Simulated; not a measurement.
# Si4C4N: the cost of one run

Computed with an electronic-structure code (DFT PBE, scalar-relativistic, plane waves, PAW, unless a step's input says otherwise).

1 further run of the same task is left out (set aside as unsound or not needed).

## Step 1: The starting structure

It takes space group P1 (No. 1, triclinic). Conventional cell: a = 3.092 Å, b = 5.074 Å, c = 18.969 Å, α = 90.00°, β = 90.00°, γ = 90.00°. Si (site symmetry 1) is surrounded by 3 C at 1.89 to 1.91 Å. Around C (site symmetry 1) lie 3 Si at 1.89 to 1.91 Å. Around Si (site symmetry 1) lie 4 C at 1.89 to 1.99 Å. C (site symmetry 1) has 4 Si at 1.89 to 1.98 Å as nearest neighbours. Si (site symmetry 1) is surrounded by 4 C at 1.82 to 1.98 Å. C (site symmetry 1) has 4 Si at 1.83 to 1.99 Å as nearest neighbours. Si (site symmetry 1) is surrounded by 3 C at 1.74 to 1.83 Å. C (site symmetry 1) has 1 N at 1.39 Å as nearest neighbours. Only part of the 9 independent sites is listed.

As a file:

```
CELL_PARAMETERS angstrom
3.09201 0.00000 0.00000
0.00000 5.07382 0.00000
0.00000 0.00000 18.96869
ATOMIC_POSITIONS crystal
Si 0.00000 0.99544 0.21087
C 0.00000 0.61956 0.21087
Si 0.50000 0.49544 0.25793
C 0.50000 0.11956 0.25793
Si 0.50000 0.99367 0.35653
C 0.50000 0.62504 0.35690
Si 0.00000 0.46505 0.38534
C 0.00000 0.12382 0.39374
N 0.16667 0.12382 0.46172
```

This is the geometry of the first run shown, built on a cell relaxed beforehand with the same method.

## Step 2: The scan

Atoms count from 1 in the order of the input.

N is moved over the surface cell; relaxed at each place: the height of the adsorbate's atoms; substrate rigid; the origin of the map has the adsorbate above C8.

The axes are (1) position of N9 along the first surface vector, from above C8: 6 values from 0.000 to 0.833, periodic; (2) position of N9 along the second surface vector, from above C8: 6 values from 0.000 to 0.833, periodic.

Relaxed at each point: the height of the adsorbate's atoms; substrate rigid. Points are written as (first, second).

The two vectors of the plane (Å): (3.092, 0.000, 0.000); (0.000, 5.074, 0.000).

## Step 3: The run at (1/6, 0/6) of the map's two axes

input.yaml reads:

```yaml
crystal:
  lattice:
    - [3.0920147307, 0.0, 0.0]
    - [0.0, 5.073820934, 0.0]
    - [0.0, 0.0, 18.9686857406]
  atoms:
    - { symbol: Si, position: [0.0, 0.9954360513, 0.210873861] }
    - { symbol: C, position: [0.0, 0.6195639487, 0.210873861] }
    - { symbol: Si, position: [0.5, 0.4954360513, 0.2579297183] }
    - { symbol: C, position: [0.5, 0.1195639487, 0.2579297183] }
    - { symbol: Si, position: [0.5, 0.9936728425, 0.3565277208] }
    - { symbol: C, position: [0.5, 0.6250367734, 0.3569005386] }
    - { symbol: Si, position: [0.0, 0.4650509221, 0.3853429991] }
    - { symbol: C, position: [0.0, 0.1238202505, 0.3937376497] }
    - { symbol: "N", position: [0.1666666667, 0.1238202505, 0.4617232172], spin: 3.0 }
basis:
  ecutwfc: 420
kpoints:
  mp_grid: { grid: [9, 5, 1] }
hamiltonian:
  xc: pbe
  pseudopotentials: { kind: paw, paw: { folder: soft_1 } }
scf:
  occupations: { method: gaussian, width: 0.05 }
output:
  forces: true
  eigenvalues: true
  populations: true
magnetization:
  spin_polarized: true
relax:
  adjacent_minimum: "off"
  f_tol: 0.025
  max_steps: 16
  constraints: [{ sites: [0, 1, 2, 3, 4, 5, 6, 7] }, { sites: [8], fix: xy }]
efield:
  axis: 3
  dipole_correction: true
  ramp_width: 0.04
```

The run is started by

```
> dft run input.yaml --threads 2 --pin off --max-ram 6144MiB --backend cpu --events-out ev --progress --plain --runs-dir out
```

Q: Estimate wall time and peak memory on 2 threads of Intel Xeon 6975P-C (Granite Rapids), shared host.

About 48 s, with a peak of 0.72 GiB.
